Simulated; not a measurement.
# HfHBr3: the cost of one run

Computed with an electronic-structure code (DFT PBE, scalar-relativistic, plane waves, PAW, unless a step's input says otherwise).

1 further run of the same task is left out (set aside as unsound or not needed). Runs told in other sessions of the task aren't counted.

### Step 1. The system as given

Symmetry: R3m, No. 160, trigonal system. Conventional cell: a = 8.845 Å, b = 8.845 Å, c = 14.215 Å, α = 90.00°, β = 90.00°, γ = 120.00°. Hf (site symmetry 3m) is surrounded by 1 H at 1.82 Å and 3 Br at 2.46 Å. H (site symmetry 3m) has 1 Hf at 1.82 Å in its first shell of neighbours. Br (site symmetry m) has 1 Hf at 2.46 Å in its first shell of neighbours.

Coordinates:

```cif
data_structure
_symmetry_space_group_name_H-M 'R3m:H'
_symmetry_Int_Tables_number 160
_cell_length_a 8.8449
_cell_length_b 8.8449
_cell_length_c 14.2150
_cell_angle_alpha 90.000
_cell_angle_beta 90.000
_cell_angle_gamma 120.000
_cell_volume 963.07
loop_
_atom_site_label
_atom_site_type_symbol
_atom_site_symmetry_multiplicity
_atom_site_Wyckoff_symbol
_atom_site_fract_x
_atom_site_fract_y
_atom_site_fract_z
_atom_site_occupancy
Hf1 Hf 3 a 0.33333 0.66667 0.41316 1
H1 H 3 a 0.33333 0.66667 0.28540 1
Br1 Br 9 b 0.51114 0.48886 0.12292 1
```

It is the end of an earlier relaxation with the same method, from a database cell with other species swapped in; it needn't be the stable form of this composition. At a tolerance of 0.02 Å it has space group R3m (No. 160); it has 64.20 Å³/atom, an uncorrected energy of -0.92 eV/atom over the elements.

### Step 2. Electronic structure at the relaxed geometry

Input file input.yaml:

```yaml
crystal:
  lattice:
    - [4.4224262572, 2.55328899, 4.7383286087]
    - [-4.4224262572, 2.55328899, 4.7383286087]
    - [0.0, -5.1065779801, 4.7383286087]
  atoms:
    - { symbol: Hf, position: [0.7464969859, 0.7464969859, 0.7464969859] }
    - { symbol: H, position: [0.6187348961, 0.6187348961, 0.6187348961] }
    - { symbol: Br, position: [0.6340645775, 0.1006369231, 0.6340645775] }
    - { symbol: Br, position: [0.6340645775, 0.6340645775, 0.1006369231] }
    - { symbol: Br, position: [0.1006369231, 0.6340645775, 0.6340645775] }
basis:
  ecutwfc: 420
kpoints:
  mp_grid: { grid: [6, 6, 6] }
  band_path:
    path:
      - [[0.0, 0.0, 0.0], [0.5, 0.5, 0.5], [0.63975429, 0.36024571, 0.5]]
      - [[0.5, -0.36024571, 0.36024571], [0.5, 0.0, 0.0], [0.0, 0.0, 0.0], [0.43012285, -0.43012285, 0.0]]
      - [[0.56987715, 0.0, 0.43012285], [0.5, 0.0, 0.5], [0.0, 0.0, 0.0]]
    npoints: 14
hamiltonian:
  xc: pbe
scf:
  occupations: { method: gaussian, width: 0.02 }
  n_extra_bands: 12
output:
  forces: true
  stress: true
  eigenvalues: true
  populations: true
  dos: { projected: true, de: 0.02, nscf_kmesh: { grid: [9, 9, 9] } }
  bader: true
```

Command:

```console
$ dft run input.yaml --threads 1 --pin off --max-ram 2560MiB --backend cpu --events-out ev --progress --plain --runs-dir out
```

What time and memory should one allow on 1 thread of Intel Xeon at 2.50GHz (Skylake/Cascade Lake), shared host?

About 5.9 min, with a peak of 0.94 GiB.
